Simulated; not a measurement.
# Mg2BiAu2: one candidate structure, part 2 of 2

Where does Mg2BiAu2 go from the start given, ThCr2Si2 type (I4/mmm, No. 139)?

DFT PBE, scalar-relativistic, plane waves, PAW. Earlier steps stand in the parts before.

### 4 Full relaxation

File input.yaml:

```yaml
crystal:
  lattice:
    - [-2.1983928941, 2.1983928941, 5.8510952526]
    - [2.1983928941, -2.1983928941, 5.8510952526]
    - [2.1983928941, 2.1983928941, -5.8510952526]
  atoms:
    - { symbol: Mg, position: [0.25, 0.75, 0.5] }
    - { symbol: Mg, position: [0.75, 0.25, 0.5] }
    - { symbol: Bi, position: [0.0, 0.0, 0.0] }
    - { symbol: Au, position: [0.6165593403, 0.6165593403, 0.0] }
    - { symbol: Au, position: [0.3834406597, 0.3834406597, 0.0] }
basis:
  ecutwfc: 420
kpoints:
  mp_grid: { grid: [12, 12, 12] }
hamiltonian:
  xc: pbe
scf:
  occupations: { method: gaussian, width: 0.1 }
output:
  forces: true
  stress: true
  eigenvalues: true
relax:
  adjacent_minimum: "off"
  f_tol: 0.01
  max_steps: 80
  cell: { stress_tol: 0.05 }
```

The run is started by

```bash
$ dft run input.yaml --threads 1 --pin off --max-ram 2560MiB --backend cpu --events-out ev --progress --plain --runs-dir out
```

Output:

```text
Warning: RAYON_NUM_THREADS=1 ignored (pool sized by the plan → 1); use --threads N
basis.fft_grid_basis auto: the FFT boxes are laid along the combinations [[1, 0, 1], [0, 1, 1], [0, 0, 1]] of the cell's own vectors, 4.397, 4.397 and 6.626 Å long. The dense box has 30×30×45 points. Along the cell's own vectors, as sized, it would have 45×45×45, 2.25 times as many. Of the 16 symmetry operations that the crystal satisfies within crystal.symmetry.tolerance (time reversal apart; of a slab, those that keep its plane) the dense box along the cell's own vectors carries 16, and the one as laid loses 12 of those. basis.fft_grid_basis: typed keeps the cell's own vectors: state it where this run's energies or levels are differenced outside the engine with another run's, or held beside a run that keeps those vectors.
Engine: dft, aarch64-unknown-linux-gnu
Pseudopotentials: kind: paw
Pseudopotential: Mg, paw, valence charge 10, recommended cutoff 420 eV (normal), Mg.paw
Pseudopotential: Bi, paw, valence charge 15, recommended cutoff 420 eV (normal), Bi.paw
Pseudopotential: Au, paw, valence charge 19, recommended cutoff 420 eV (normal), Au.paw
Functional definition: PBE
  parameter kappa = 0.804
  parameter beta = 0.06672455060314922
  exchange = pbe_x(kappa = kappa, mu = beta*pi^2/3)
  correlation = pbe_c(beta = beta)
Crystal: 5 atoms, lattice volume = 113.112 Å³
Basis set: ecut = 420 eV, 2203 PW (Γ), FFT grids on a1+a3, a2+a3, a3, exchange–correlation on 60×60×90 points (8 copies of the dense FFT grid, shifted against one another)
Bands: 44, of which v1, the nominal top of the filled ones, is band 37 counted from 1 (36 counted from 0)
Symmetry: 16 space group operations
Space group: I4/mmm (ITA 139), of the structure as read, at distance tolerance 4.8e-5 Å
k-points: 163 of 1728
Non-local potential: Mg, projectors of the file, l = 0: 3, l = 1: 2, l = 2: 1
Non-local potential: Bi, projectors of the file, l = 0: 2, l = 1: 2, l = 2: 2, l = 3: 2
Non-local potential: Au, projectors of the file, l = 0: 3, l = 1: 2, l = 2: 2, l = 3: 1
PAW form: soft (Blöchl's): semilocal exchange-correlation on the pseudo side does not see the compensation charge
PAW one-centre angular grid: Mg, 110 points (default); XC on 64 Gauss nodes
PAW one-centre angular grid: Bi, 590 points (default); XC on 64 Gauss nodes
PAW one-centre angular grid: Au, 590 points (default); XC on 64 Gauss nodes
Initial density: superposition of atomic densities (neutral atoms: chi_scale 0, normalization atom), corrected by the library's trained network
Initial wavefunctions: pseudopotential atomic-orbital guess
Functional: x = pbe(κ = 0.804, μ = 0.2195149727645171), c = pbe(β = 0.06672455060314922)
SCF iter   1: F=—  HF=-42544.419548 eV  |F-HF|=—  |Δ(HF+E_count)|=         —  Δρ=3.04e-3  dr2=3.01e-2  ethr=1.77e-3  ⟨swp⟩=8.2  Hψ=28979  notcnv=0  defer=7
preconditioner: auto → Kerker (q_TF=auto, 2.536 Å⁻¹)  [metal: Δε(μ)=0.006 eV  Ē_g=8.135 eV  σ=0.100 eV  W_gap=0.03  n_scr=32 (ndim 8)  ℏωp=19.4 eV  f_vac=0.000  D(μ)=1.68/eV (n_scr^D=10)]
SCF iter   2: F=—  HF=-42544.417052 eV  |F-HF|=—  |Δ(HF+E_count)|=   2.50e-3  Δρ=1.79e-3  dr2=1.14e-2  ethr=4.13e-5  ⟨swp⟩=2.0  Hψ=9365  notcnv=0  defer=9
SCF iter   3: F=—  HF=-42544.414845 eV  |F-HF|=—  |Δ(HF+E_count)|=   2.21e-3  Δρ=4.41e-4  dr2=1.06e-3  ethr=1.56e-5  ⟨swp⟩=2.1  Hψ=7758  notcnv=0  defer=9
SCF iter   4: F=—  HF=-42544.414642 eV  |F-HF|=—  |Δ(HF+E_count)|=   2.04e-4  Δρ=1.86e-4  dr2=6.14e-5  ethr=1.45e-6  ⟨swp⟩=2.0  Hψ=9608  notcnv=0  defer=9
SCF iter   5: F=—  HF=-42544.414667 eV  |F-HF|=—  |Δ(HF+E_count)|=   2.52e-5  Δρ=5.78e-5  dr2=6.66e-6  ethr=8.41e-8  ⟨swp⟩=2.0  Hψ=9386  notcnv=0  defer=9
SCF iter   6: F=—  HF=-42544.414667 eV  |F-HF|=—  |Δ(HF+E_count)|=   2.99e-7  Δρ=2.12e-5  dr2=7.80e-7  ethr=9.12e-9  ⟨swp⟩=2.0  Hψ=9535  notcnv=0  defer=9
SCF iter   7: F=-42544.414667 eV  HF=-42544.414667 eV  |F-HF|=2.89e-8  |Δ(HF+E_count)|=   1.18e-7  Δρ=6.67e-6  dr2=7.95e-8  ethr=1.37e-10  ⟨swp⟩=10.0  Hψ=33178  notcnv=0
SCF 1 converged in 7 iterations: F = -42544.414667 eV  dr2 = 7.95e-8
relax step   1: F+E_penalty+E_count = -42544.41466686 eV  Δ(F+E_penalty+E_count) = +0.000e0 eV  max|allowed force component| = 1.783e-2 eV/Å  Δτ_max = 0.0000 Å  P = +0.012 GPa  Ω = 113.112 Å³  (7 SCF iters, dr2 threshold 1.00e-7 eV, accepted)
Crystal: 5 atoms, lattice volume = 112.733 Å³
Basis set: ecut = 420 eV, 2195 PW (Γ), FFT grids on a1+a3, a2+a3, a3, exchange–correlation on 60×60×90 points (8 copies of the dense FFT grid, shifted against one another)
Initial density: handed on by an earlier stage of this run
Initial wavefunctions: those handed on with the density
iter 1 solved again at ethr=8.53e-6 eV; its pass at ethr=3.10e-3 eV (dr2=6.23e-3 eV) is discarded
SCF iter   1: F=—  HF=-42544.427093 eV  |F-HF|=—  |Δ(HF+E_count)|=         —  Δρ=1.77e-3  dr2=6.24e-3  ethr=8.53e-6  ⟨swp⟩=1.2  Hψ=35999  notcnv=0
preconditioner: auto → Kerker (q_TF=auto, 2.538 Å⁻¹)  [metal: Δε(μ)=0.002 eV  Ē_g=8.148 eV  σ=0.100 eV  W_gap=0.01  n_scr=32 (ndim 8)  ℏωp=19.5 eV  f_vac=0.000  D(μ)=1.87/eV (n_scr^D=10)]
SCF iter   2: F=—  HF=-42544.426048 eV  |F-HF|=—  |Δ(HF+E_count)|=   1.05e-3  Δρ=9.56e-4  dr2=1.89e-3  ethr=8.53e-6  ⟨swp⟩=1.0  Hψ=7179  notcnv=0
SCF iter   3: F=—  HF=-42544.425668 eV  |F-HF|=—  |Δ(HF+E_count)|=   3.79e-4  Δρ=1.43e-4  dr2=3.38e-5  ethr=2.59e-6  ⟨swp⟩=2.0  Hψ=9477  notcnv=0
SCF iter   4: F=—  HF=-42544.425698 eV  |F-HF|=—  |Δ(HF+E_count)|=   2.98e-5  Δρ=6.21e-5  dr2=7.32e-6  ethr=4.62e-8  ⟨swp⟩=2.5  Hψ=11887  notcnv=0
SCF iter   5: F=—  HF=-42544.425698 eV  |F-HF|=—  |Δ(HF+E_count)|=   6.10e-7  Δρ=2.00e-5  dr2=8.92e-7  ethr=1.00e-8  ⟨swp⟩=2.4  Hψ=10401  notcnv=0
SCF iter   6: F=-42544.425697 eV  HF=-42544.425697 eV  |F-HF|=3.04e-8  |Δ(HF+E_count)|=   1.08e-7  Δρ=6.01e-6  dr2=5.79e-8  ethr=6.85e-10  ⟨swp⟩=5.9  Hψ=27457  notcnv=0
SCF 2 converged in 6 iterations: F = -42544.425697 eV  dr2 = 5.79e-8
relax step   2: F+E_penalty+E_count = -42544.42569738 eV  Δ(F+E_penalty+E_count) = -1.103e-2 eV  max|allowed force component| = 3.525e-2 eV/Å  Δτ_max = 0.0091 Å  P = +0.010 GPa  Ω = 112.733 Å³  energy of the carried Pulay correction = +7.138e-5 eV  (6 SCF iters, dr2 threshold 5.00e-7 eV, accepted)
Crystal: 5 atoms, lattice volume = 112.110 Å³
Basis set: ecut = 420 eV, 2205 PW (Γ), FFT grids on a1+a3, a2+a3, a3, exchange–correlation on 60×60×90 points (8 copies of the dense FFT grid, shifted against one another)
iter 1 solved again at ethr=2.41e-5 eV; its pass at ethr=3.10e-3 eV (dr2=1.76e-2 eV) is discarded
SCF iter   1: F=—  HF=-42544.434110 eV  |F-HF|=—  |Δ(HF+E_count)|=         —  Δρ=2.86e-3  dr2=1.76e-2  ethr=2.41e-5  ⟨swp⟩=1.1  Hψ=36095  notcnv=0
preconditioner: auto → Kerker (q_TF=auto, 2.540 Å⁻¹)  [metal: Δε(μ)=0.004 eV  Ē_g=8.156 eV  σ=0.100 eV  W_gap=0.02  n_scr=32 (ndim 8)  ℏωp=19.5 eV  f_vac=0.000  D(μ)=2.21/eV (n_scr^D=10)]
SCF iter   2: F=—  HF=-42544.431109 eV  |F-HF|=—  |Δ(HF+E_count)|=   3.00e-3  Δρ=1.52e-3  dr2=5.42e-3  ethr=2.41e-5  ⟨swp⟩=1.1  Hψ=7182  notcnv=0
SCF iter   3: F=—  HF=-42544.429934 eV  |F-HF|=—  |Δ(HF+E_count)|=   1.17e-3  Δρ=2.00e-4  dr2=9.09e-5  ethr=7.43e-6  ⟨swp⟩=2.0  Hψ=9466  notcnv=0
SCF iter   4: F=—  HF=-42544.429976 eV  |F-HF|=—  |Δ(HF+E_count)|=   4.29e-5  Δρ=9.01e-5  dr2=2.21e-5  ethr=1.24e-7  ⟨swp⟩=2.6  Hψ=12091  notcnv=0
SCF iter   5: F=—  HF=-42544.429972 eV  |F-HF|=—  |Δ(HF+E_count)|=   4.25e-6  Δρ=3.05e-5  dr2=3.09e-6  ethr=3.03e-8  ⟨swp⟩=2.4  Hψ=9725  notcnv=0
SCF iter   6: F=-42544.429972 eV  HF=-42544.429972 eV  |F-HF|=6.23e-8  |Δ(HF+E_count)|=   4.76e-7  Δρ=9.89e-6  dr2=1.47e-7  ethr=6.85e-10  ⟨swp⟩=7.0  Hψ=31143  notcnv=0
SCF 3 converged in 6 iterations: F = -42544.429972 eV  dr2 = 1.47e-7
relax step   3: F+E_penalty+E_count = -42544.42997169 eV  Δ(F+E_penalty+E_count) = -4.274e-3 eV  max|allowed force component| = 7.912e-2 eV/Å  Δτ_max = 0.0190 Å  P = +0.118 GPa  Ω = 112.110 Å³  energy of the carried Pulay correction = +1.894e-4 eV  (6 SCF iters, dr2 threshold 5.00e-7 eV, accepted)
Crystal: 5 atoms, lattice volume = 112.483 Å³
Basis set: ecut = 420 eV, 2173 PW (Γ), FFT grids on a1+a3, a2+a3, a3, exchange–correlation on 60×60×90 points (8 copies of the dense FFT grid, shifted against one another)
iter 1 solved again at ethr=2.31e-6 eV; its pass at ethr=3.10e-3 eV (dr2=1.68e-3 eV) is discarded
SCF iter   1: F=—  HF=-42544.430668 eV  |F-HF|=—  |Δ(HF+E_count)|=         —  Δρ=8.65e-4  dr2=1.42e-3  ethr=2.31e-6  ⟨swp⟩=2.3  Hψ=34267  notcnv=0
preconditioner: auto → Kerker (q_TF=auto, 2.539 Å⁻¹)  [metal: Δε(μ)=0.006 eV  Ē_g=8.147 eV  σ=0.100 eV  W_gap=0.03  n_scr=32 (ndim 8)  ℏωp=19.5 eV  f_vac=0.000  D(μ)=2.31/eV (n_scr^D=10)]
SCF iter   2: F=—  HF=-42544.430457 eV  |F-HF|=—  |Δ(HF+E_count)|=   2.12e-4  Δρ=4.64e-4  dr2=4.52e-4  ethr=1.94e-6  ⟨swp⟩=1.0  Hψ=7180  notcnv=0
SCF iter   3: F=—  HF=-42544.430363 eV  |F-HF|=—  |Δ(HF+E_count)|=   9.37e-5  Δρ=9.22e-5  dr2=3.16e-5  ethr=6.19e-7  ⟨swp⟩=2.0  Hψ=9424  notcnv=0
SCF iter   4: F=—  HF=-42544.430410 eV  |F-HF|=—  |Δ(HF+E_count)|=   4.70e-5  Δρ=4.63e-5  dr2=5.99e-6  ethr=4.33e-8  ⟨swp⟩=2.1  Hψ=9928  notcnv=0
SCF iter   5: F=-42544.430409 eV  HF=-42544.430409 eV  |F-HF|=1.81e-7  |Δ(HF+E_count)|=   1.15e-6  Δρ=1.32e-5  dr2=3.48e-7  ethr=5.36e-10  ⟨swp⟩=4.4  Hψ=30842  notcnv=0
SCF 4 converged in 5 iterations: F = -42544.430409 eV  dr2 = 3.48e-7
relax step   4: F+E_penalty+E_count = -42544.43040864 eV  Δ(F+E_penalty+E_count) = -4.370e-4 eV  max|allowed force component| = 3.418e-2 eV/Å  Δτ_max = 0.0060 Å  P = -0.163 GPa  Ω = 112.483 Å³  energy of the carried Pulay correction = +1.187e-4 eV  (5 SCF iters, dr2 threshold 3.91e-7 eV, accepted)
Crystal: 5 atoms, lattice volume = 112.197 Å³
iter 1 solved again at ethr=6.79e-7 eV; its pass at ethr=3.10e-3 eV (dr2=4.95e-4 eV) is discarded
SCF iter   1: F=—  HF=-42544.430817 eV  |F-HF|=—  |Δ(HF+E_count)|=         —  Δρ=4.25e-4  dr2=5.47e-4  ethr=6.79e-7  ⟨swp⟩=2.6  Hψ=30641  notcnv=0
preconditioner: auto → Kerker (q_TF=auto, 2.540 Å⁻¹)  [metal: Δε(μ)=0.013 eV  Ē_g=8.151 eV  σ=0.100 eV  W_gap=0.07  n_scr=32 (ndim 8)  ℏωp=19.5 eV  f_vac=0.000  D(μ)=2.28/eV (n_scr^D=10)]
SCF iter   2: F=—  HF=-42544.430741 eV  |F-HF|=—  |Δ(HF+E_count)|=   7.60e-5  Δρ=2.04e-4  dr2=1.53e-4  ethr=6.79e-7  ⟨swp⟩=1.4  Hψ=7678  notcnv=0
SCF iter   3: F=—  HF=-42544.430753 eV  |F-HF|=—  |Δ(HF+E_count)|=   1.21e-5  Δρ=5.77e-5  dr2=2.04e-5  ethr=2.09e-7  ⟨swp⟩=2.0  Hψ=9322  notcnv=0
SCF iter   4: F=—  HF=-42544.430748 eV  |F-HF|=—  |Δ(HF+E_count)|=   4.72e-6  Δρ=2.86e-5  dr2=2.17e-6  ethr=2.79e-8  ⟨swp⟩=2.0  Hψ=10265  notcnv=0
SCF iter   5: F=-42544.430747 eV  HF=-42544.430747 eV  |F-HF|=6.47e-8  |Δ(HF+E_count)|=   5.71e-7  Δρ=9.62e-6  dr2=1.26e-7  ethr=2.29e-10  ⟨swp⟩=4.4  Hψ=30429  notcnv=0
SCF 5 converged in 5 iterations: F = -42544.430747 eV  dr2 = 1.26e-7
relax step   5: F+E_penalty+E_count = -42544.43074739 eV  Δ(F+E_penalty+E_count) = -3.388e-4 eV  max|allowed force component| = 1.848e-3 eV/Å  Δτ_max = 0.0022 Å  P = +0.016 GPa  Ω = 112.197 Å³  energy of the carried Pulay correction = +1.730e-4 eV  (5 SCF iters, dr2 threshold 1.67e-7 eV, accepted)
Basis set: ecut = 420 eV, 2173 PW (Γ), FFT grids on a1+a3, a2+a3, a3, exchange–correlation on 60×60×96 points (8 copies of the dense FFT grid, shifted against one another)
Initial wavefunctions: pseudopotential atomic-orbital guess (no wavefunctions were taken with the density)
iter 1 solved again at ethr=2.87e-7 eV; its pass at ethr=3.10e-3 eV (dr2=2.09e-4 eV) is discarded
SCF iter   1: F=—  HF=-42544.430206 eV  |F-HF|=—  |Δ(HF+E_count)|=         —  Δρ=2.03e-4  dr2=1.59e-6  ethr=2.87e-7  ⟨swp⟩=3.0  Hψ=46059  notcnv=0
preconditioner: auto → Kerker (q_TF=auto, 2.540 Å⁻¹)  [metal: Δε(μ)=0.010 eV  Ē_g=8.156 eV  σ=0.100 eV  W_gap=0.06  n_scr=32 (ndim 8)  ℏωp=19.5 eV  f_vac=0.000  D(μ)=2.27/eV (n_scr^D=10)]
SCF iter   2: F=—  HF=-42544.430493 eV  |F-HF|=—  |Δ(HF+E_count)|=   2.88e-4  Δρ=1.03e-4  dr2=4.28e-7  ethr=2.18e-9  ⟨swp⟩=2.0  Hψ=10412  notcnv=0
SCF iter   3: F=—  HF=-42544.430574 eV  |F-HF|=—  |Δ(HF+E_count)|=   8.10e-5  Δρ=2.54e-6  dr2=1.23e-8  ethr=5.86e-10  ⟨swp⟩=2.0  Hψ=9573  notcnv=0
SCF iter   4: F=—  HF=-42544.430574 eV  |F-HF|=—  |Δ(HF+E_count)|=   4.21e-9  Δρ=1.29e-6  dr2=4.31e-9  ethr=1.68e-11  ⟨swp⟩=2.7  Hψ=11987  notcnv=0
SCF iter   5: F=—  HF=-42544.430574 eV  |F-HF|=—  |Δ(HF+E_count)|=   1.08e-9  Δρ=3.81e-7  dr2=2.48e-10  ethr=5.91e-12  ⟨swp⟩=2.0  Hψ=9694  notcnv=0
SCF iter   6: F=-42544.430574 eV  HF=-42544.430574 eV  |F-HF|=1.46e-11  |Δ(HF+E_count)|=  2.91e-11  Δρ=9.95e-8  dr2=8.99e-12  ethr=1.00e-12  ⟨swp⟩=5.5  Hψ=27731  notcnv=0
SCF 6 converged in 6 iterations: F = -42544.430574 eV  dr2 = 8.99e-12
relax step   6: F+E_penalty+E_count = -42544.43057443 eV  Δ(F+E_penalty+E_count) = +1.730e-4 eV  max|allowed force component| = 1.842e-3 eV/Å  Δτ_max = 0.0000 Å  P = +0.015 GPa  Ω = 112.197 Å³  stress off target by 1.67e-2 GPa  SCF on the basis re-selected at this cell (its energy is not comparable with the rows above)  (6 SCF iters)
basis re-selected at this cell: Δ(F+E_penalty+E_count) = +1.730e-4 eV, ΔP = -0.000 GPa vs the last step (what re-selecting the basis moved, of the pressure what is left beyond the Pulay correction that the steps carried, after the strain that the cell walked since its last selection, with what the two solves' SCF thresholds leave and, on support functions, any second-order correction that the steps lacked; it is no measure of the basis error at this ecutwfc). The dense FFT grid was sized anew with the basis: this SCF ran on 30×30×48 points, the steps before it on 30×30×45, so part of this shift can come from that change (see relax.cell in the input reference). This SCF's stress stands 1.67e-2 GPa from its target on what of the cell is left free (relax.cell.stress_tol is 5.00e-2 GPa) and its largest allowed force component is 1.84e-3 eV/Å (relax.f_tol is 1.00e-2 eV/Å): within both
SCF converged after 6 iterations
Free energy (F): -42544.430574 eV
Harris-Foulkes:  -42544.430574 eV  (|F-HF|=1.46e-11)
Internal energy: -42544.419200 eV  (E = F + TS)
E sigma→0 (E₀):  -42544.424887 eV
Entropy (-TS):   -0.011374 eV (-2.275 meV/atom)
Fermi energy:    11.592562 eV
--- Per-component energies (eV) ---
  E_band       = -1442.816698
  E_kinetic    = 1663.440748
  E_local      = -9355.044082  (includes V_loc(G=0)·N_el)
  E_nonlocal   = 894.109727
  E_hartree    = 3594.809084
  E_xc         = -666.658990
  E_vxc        = -771.199898  (∫ρ·V_xc dr)
  E_paw        = -30659.443159  (= ΣΔE_a)
  E_vpaw       = -1063.743668  (= ΣTr[D̂ρ^β])
  E_aug_tail   = 0.002407  (compensation charges beyond the density's cutoff)
  E_ewald      = -8015.634935
  E_smearing   = -0.011374  (= −TS)
  E_closure    = 0.000000  (closes the sum)
  Σ components = -42544.430574   (vs F -42544.430574, Δ=0.00e0)
--- Forces (eV/Å), atoms counted from 1 ---
  atom   1  Mg     0.00000000     0.00000000     0.00000000
  atom   2  Mg     0.00000000     0.00000000     0.00000000
  atom   3  Bi     0.00000000     0.00000000     0.00000000
  atom   4  Au     0.00000000    -0.00000000    -0.00184231
  atom   5  Au     0.00000000    -0.00000000     0.00184231
  max |Σ_I F_I| component: 1.04e-17 eV/Å
--- Stress (GPa, compression-positive) ---
        0.016686       0.000000       0.000000
        0.000000       0.016686      -0.000000
        0.000000       0.000000       0.011975
  P = ⅓ Tr σ = 0.0151 GPa (0.151 kbar)
--- Band table (eV; the first three rows and the last of 163) ---
  k-point 0: bands = ["-94.2394", "-94.2355", "-64.1687", "-64.1649", "-45.7466", "-45.6529", "-45.6425", "-45.6425", "-45.6344", "-45.6344", "-30.9342", "-30.9342", "-30.9270", "-30.9218", "-30.9085", "-30.9085", "-11.1758", "-11.1623", "-11.1483", "-11.1465", "-11.1465", "0.3089", "5.4742", "6.2566", "6.6503", "6.6503", "6.7306", "6.7934", "6.9037", "7.2553", "7.3423", "7.3423", "7.5073", "9.0880", "11.0705", "11.4573", "11.4573", "12.6586", "13.8449", "13.8449", "16.8784", "17.1370", "18.4353", "18.6270"]
  k-point 1: bands = ["-94.2394", "-94.2355", "-64.1686", "-64.1651", "-45.7466", "-45.6529", "-45.6425", "-45.6425", "-45.6344", "-45.6344", "-30.9344", "-30.9323", "-30.9268", "-30.9219", "-30.9104", "-30.9083", "-11.1742", "-11.1629", "-11.1477", "-11.1470", "-11.1468", "0.3799", "5.4125", "6.3621", "6.5232", "6.6116", "6.8330", "6.9127", "6.9872", "7.2066", "7.3294", "7.3392", "7.5093", "9.0775", "10.1370", "11.2683", "11.8606", "12.7821", "13.4932", "14.8348", "17.3196", "17.3553", "17.3818", "18.4251"]
  k-point 2: bands = ["-94.2394", "-94.2355", "-64.1683", "-64.1654", "-45.7466", "-45.6529", "-45.6426", "-45.6426", "-45.6344", "-45.6344", "-30.9349", "-30.9272", "-30.9263", "-30.9224", "-30.9157", "-30.9079", "-11.1698", "-11.1644", "-11.1481", "-11.1476", "-11.1461", "0.5738", "5.3171", "6.4696", "6.5371", "6.6406", "6.9173", "6.9302", "7.0176", "7.2962", "7.3030", "7.3410", "7.5135", "9.0477", "9.6442", "10.7987", "10.9484", "12.7967", "14.4414", "15.3005", "16.1853", "17.6291", "18.4035", "18.4563"]
  k-point 162: bands = ["-94.2393", "-94.2355", "-64.1688", "-64.1649", "-45.7465", "-45.6530", "-45.6426", "-45.6426", "-45.6342", "-45.6342", "-30.9342", "-30.9342", "-30.9270", "-30.9218", "-30.9085", "-30.9085", "-11.1758", "-11.1623", "-11.1482", "-11.1465", "-11.1465", "0.4300", "4.6508", "6.0910", "6.4666", "6.4666", "6.6483", "7.0583", "7.3431", "7.4147", "7.6224", "7.6913", "7.6913", "8.5084", "10.7856", "10.7856", "12.8533", "14.6484", "15.2747", "15.7612", "15.7612", "16.4432", "16.5567", "16.5711"]
--- Relaxed structure (5 steps of the walk, 5 accepted, 1 SCFs on fresh bases) ---
  F+E_penalty+E_count = -42544.43057443 eV   max|allowed force component| = 1.842e-3 eV/Å   (the final SCF, on the basis selected at the relaxed cell)
  cell:  # Å, volume = 112.1965 Å³
    - [-2.1549802632646817, 2.1549802632646817, 6.039941804416208]
    - [2.1549802632646817, -2.1549802632646817, 6.039941804416208]
    - [2.1549802632646817, 2.1549802632646817, -6.039941804416208]
  atoms:
    - { symbol: Mg, position: [0.24999999999999994, 0.7500000000000001, 0.5000000000000001] }
    - { symbol: Mg, position: [0.7500000000000001, 0.24999999999999994, 0.5000000000000001] }
    - { symbol: Bi, position: [-5.929568400739891e-20, -5.929568400739894e-20, -3.285235005460135e-36] }
    - { symbol: Au, position: [0.6144819162996358, 0.6144819162996358, -8.20861178783706e-35] }
    - { symbol: Au, position: [0.38551808370036433, 0.38551808370036433, -2.4237571616764804e-35] }
```

Wall time 4.5 min (1 thread of Arm Neoverse V1, shared host); peak memory 0.78 GiB.

Step by step:

| step | E - E(step 1) (eV/cell) | largest force component (eV/Å) | pressure (GPa) | volume (Å³) |
| --- | --- | --- | --- | --- |
| 1 | 0.0000 | 0.0178 | 0.01 | 113.11 |
| 2 | -0.0110 | 0.0352 | 0.01 | 112.73 |
| 3 | -0.0153 | 0.0791 | 0.12 | 112.11 |
| 4 | -0.0157 | 0.0342 | -0.16 | 112.48 |
| 5 | -0.0161 | 0.0018 | 0.02 | 112.20 |
| 6 | -0.0159 | 0.0018 | 0.02 | 112.20 |

Step 1 is the start. Step 6 repeats the geometry before it on a plane-wave basis chosen anew for that cell, so its energy need not be comparable with the rows above.

Lengths and angles in the start's conventional setting:

|  | before | after | change |
| --- | --- | --- | --- |
| a (Å) | 4.397 | 4.310 | -2.0 % |
| b (Å) | 4.397 | 4.310 | -2.0 % |
| c (Å) | 11.702 | 12.080 | +3.2 % |
| volume (Å³/atom) | 22.62 | 22.44 | -0.8 % |
| shortest distance (Å) | 2.697 | 2.706 | +0.4 % |
| space group (0.01 Å) | I4/mmm | I4/mmm | same |

The run keeps the 16 symmetry operations of the start, so it could not have lowered the symmetry.

### 5 Results

What follows sums up all 2 parts. Changes of volume or cell count from the first structure of part 1.

Formation energies count from the elements, computed with the same settings in runs not shown here.

```
                          quantity                                                                       value
               cell (conventional)  a = 4.310 Å, b = 4.310 Å, c = 12.080 Å, α = 90.00°, β = 90.00°, γ = 90.00°
                       space group                                                            I4/mmm (No. 139)
                            volume                                                               22.44 Å³/atom
                   gap on the mesh                                                                none (metal)
formation energy from the elements                                                              -0.324 eV/atom
```

In words: The space group stayed I4/mmm, and from the first guess the volume went from 20.56 to 22.44 Å³/atom. With -0.32 eV/atom it lies under the elements, which doesn't yet make it stable against other compounds of them. The runs treat Au, Bi without spin-orbit coupling.
